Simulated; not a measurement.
# GaSiSnH₇: geometry optimisation

Aim: relax GaSiSnH₇ at this level.

The runs use an electronic-structure code; RKS PBE-D4/def2-TZVP.

### Step 1. The starting structure

SMILES `[SiH3][GaH][SnH3]`, 10 atoms, charge 0, spin multiplicity 1.

Atoms are counted from 1 here; the program's logs count them from 0.

Bond lengths: Si1–Ga2 2.426 Å, Si1–H4 1.510 Å, Si1–H5 1.510 Å, Si1–H6 1.506 Å, Ga2–Sn3 2.645 Å, Ga2–H7 1.590 Å, Sn3–H8 1.732 Å, Sn3–H9 1.735 Å, Sn3–H10 1.733 Å. Angles: Ga2–Si1–H4 110.1°, Ga2–Si1–H5 109.3°, Ga2–Si1–H6 113.7°, H4–Si1–H5 107.3°, H4–Si1–H6 108.1°, H5–Si1–H6 108.1°, Si1–Ga2–Sn3 123.8°, Si1–Ga2–H7 118.0°, Sn3–Ga2–H7 118.1°, Ga2–Sn3–H8 113.2°, Ga2–Sn3–H9 109.7°, Ga2–Sn3–H10 113.2°, H8–Sn3–H9 106.5°, H8–Sn3–H10 107.4°, H9–Sn3–H10 106.5°.

Coordinates:

```xyz
10
GaH7SiSn
Si   -0.66605    1.66561   -1.35718
Ga   -0.26183   -0.62798   -0.67912
Sn    0.81254   -1.31040    1.63908
H    -0.01246    1.93399   -2.69162
H    -2.15080    1.88152   -1.53188
H    -0.15853    2.68661   -0.37270
H    -0.70124   -1.78957   -1.67266
H     1.87287   -0.10064    2.28168
H    -0.43883   -1.54453    2.81826
H     1.70437   -2.79460    1.56615
```

### Step 2. Relaxation

input.yaml reads:

```yaml
crystal:
  periodic: [false, false, false]
  atoms:
    - { symbol: Si, position_ang: [-0.666053, 1.665607, -1.357179] }
    - { symbol: Ga, position_ang: [-0.261833, -0.627977, -0.67912] }
    - { symbol: Sn, position_ang: [0.812536, -1.310404, 1.639077] }
    - { symbol: H, position_ang: [-0.012463, 1.933988, -2.691624] }
    - { symbol: H, position_ang: [-2.150798, 1.881521, -1.531882] }
    - { symbol: H, position_ang: [-0.158534, 2.686607, -0.372697] }
    - { symbol: H, position_ang: [-0.701236, -1.789574, -1.672662] }
    - { symbol: H, position_ang: [1.87287, -0.100638, 2.281678] }
    - { symbol: H, position_ang: [-0.438835, -1.544531, 2.818259] }
    - { symbol: H, position_ang: [1.704367, -2.7946, 1.566149] }
basis:
  gaussian: { orbitals: def2-TZVP }
hamiltonian:
  xc: pbe
  dispersion: d4
output:
  forces: true
relax:
  f_tol: 0.003
  max_steps: 120
```

Command:

```sh
$ dft run input.yaml --threads 1 --pin off --max-ram 2560MiB --backend cpu --events-out ev --progress --plain --runs-dir out
```

The log of the run (excerpt; [...] marks lines left out):

```text
Warning: RAYON_NUM_THREADS=1 ignored (pool sized by the plan → 1); use --threads N
[...]
Functional definition: PBE
[...]
1316 factors; their error is unknown
[...]
mean field -66188.21944196 eV, -2432.3722005055 hartree, gradient 1.2e-5 eV, S^2 0.000000; 0 other end points of the search recorded, 0 dependent functions left out
[...]
reference -66188.21950584 eV, -2432.3722028532 hartree; 37, 37 occupied and 140, 140 virtual orbitals, 1316 factors
relax step   1: F+E_penalty+E_count = -66188.43603487 eV  Δ(F+E_penalty+E_count) = +0.000e0 eV  max|allowed force component| = 1.569e-1 eV/Å  Δτ_max = 0.0000 Å  (26 SCF iters, accepted)
[...]
relax step   3: F+E_penalty+E_count = -66188.44003904 eV  Δ(F+E_penalty+E_count) = -8.932e-4 eV  max|allowed force component| = 9.017e-3 eV/Å  Δτ_max = 0.0085 Å  (28 SCF iters, accepted)
[...]
relax step   5: F+E_penalty+E_count = -66188.44021377 eV  Δ(F+E_penalty+E_count) = -9.207e-5 eV  max|allowed force component| = 1.307e-2 eV/Å  Δτ_max = 0.0251 Å  (27 SCF iters, accepted)
[...]
relax step   7: F+E_penalty+E_count = -66188.44033485 eV  Δ(F+E_penalty+E_count) = -1.022e-4 eV  max|allowed force component| = 5.050e-3 eV/Å  Δτ_max = 0.0094 Å  (22 SCF iters, accepted)
[...]
relax step   9: F+E_penalty+E_count = -66188.44034987 eV  Δ(F+E_penalty+E_count) = -1.503e-5 eV  max|allowed force component| = 7.445e-4 eV/Å  Δτ_max = 0.0035 Å  (22 SCF iters, accepted)
[...]
relax step  10: F+E_penalty+E_count = -66188.44035322 eV  Δ(F+E_penalty+E_count) = -3.347e-6 eV  max|allowed force component| = 2.130e-3 eV/Å  Δτ_max = 0.0038 Å  (22 SCF iters, accepted)
1316 factors; their error is unknown
mean field -66188.22266945 eV, -2432.3723191137 hartree, gradient 5.2e-6 eV, S^2 0.000000; 1 other end points of the search recorded, 0 dependent functions left out
[...]
reference -66188.22273309 eV, -2432.3723214525 hartree; 37, 37 occupied and 140, 140 virtual orbitals, 1316 factors
Total energy: -66188.44041686 eV, -2432.3803211834 hartree
Atom 0 at    -0.663121     1.654822    -1.345034 Å, force    -0.000461    -0.000339    -0.000598 eV/Å
Atom 1 at    -0.271527    -0.649017    -0.697688 Å, force     0.000674     0.000299     0.002130 eV/Å
Atom 2 at     0.803740    -1.301277     1.620934 Å, force    -0.000064    -0.000354    -0.001340 eV/Å
Atom 3 at    -0.001015     1.946931    -2.659076 Å, force     0.000172     0.000167     0.000143 eV/Å
Atom 4 at    -2.135030     1.888447    -1.519646 Å, force    -0.000041     0.000027    -0.000354 eV/Å
Atom 5 at    -0.154418     2.639826    -0.339213 Å, force    -0.000298    -0.001123     0.000035 eV/Å
Atom 6 at    -0.702588    -1.813697    -1.685987 Å, force     0.000192     0.000986     0.000025 eV/Å
Atom 7 at     1.856292    -0.079896     2.233978 Å, force     0.000408     0.000217    -0.000138 eV/Å
Atom 8 at    -0.433952    -1.512526     2.807751 Å, force    -0.000206     0.000261     0.000101 eV/Å
Atom 9 at     1.701639    -2.773614     1.583981 Å, force    -0.000376    -0.000143    -0.000005 eV/Å
Dipole moment:    -0.040889     0.025767    -0.118886 e Å
```

Run time: 72 s. Hardware: 1 thread of Arm Neoverse V2, shared host; peak memory 0.23 GiB.

The steps of the relaxation:

```csv
step,energy from step 1 (eV),largest force component (eV/Å)
1,0.0000,0.1569
2,-0.0031,0.0509
3,-0.0040,0.0090
4,-0.0041,0.0047
5,-0.0042,0.0131
6,-0.0042,0.0205
7,-0.0043,0.0050
8,-0.0043,0.0072
9,-0.0043,0.0007
10,-0.0043,0.0021
```

Bond lengths before and after, largest changes first:

```csv
bond,before (Å),after (Å),change (Å)
Si1–H5,1.510,1.501,-0.010
Si1–H4,1.510,1.500,-0.010
Si1–H6,1.506,1.497,-0.010
Sn3–H10,1.733,1.725,-0.008
Sn3–H9,1.735,1.728,-0.008
Sn3–H8,1.732,1.725,-0.007
Ga2–Sn3,2.645,2.638,-0.007
Ga2–H7,1.590,1.587,-0.003
```

### Step 3. Outcome

| quantity | value |
| --- | --- |
| energy gained | 0.0043 eV |
| root mean square move | 0.035 Å |
| dipole moment | 0.62 D |

In words: Bond lengths: Si1–Ga2 2.425 Å, Si1–H4 1.500 Å, Si1–H5 1.501 Å, Si1–H6 1.497 Å, Ga2–Sn3 2.638 Å, Ga2–H7 1.587 Å, Sn3–H8 1.725 Å, Sn3–H9 1.728 Å, Sn3–H10 1.725 Å. Angles: Ga2–Si1–H4 110.3°, Ga2–Si1–H5 109.7°, Ga2–Si1–H6 113.0°, H4–Si1–H5 107.5°, H4–Si1–H6 108.1°, H5–Si1–H6 108.0°, Si1–Ga2–Sn3 122.4°, Si1–Ga2–H7 119.1°, Sn3–Ga2–H7 118.5°, Ga2–Sn3–H8 112.7°, Ga2–Sn3–H9 110.0°, Ga2–Sn3–H10 113.9°, H8–Sn3–H9 106.2°, H8–Sn3–H10 107.1°, H9–Sn3–H10 106.5°. No frequencies were computed here.
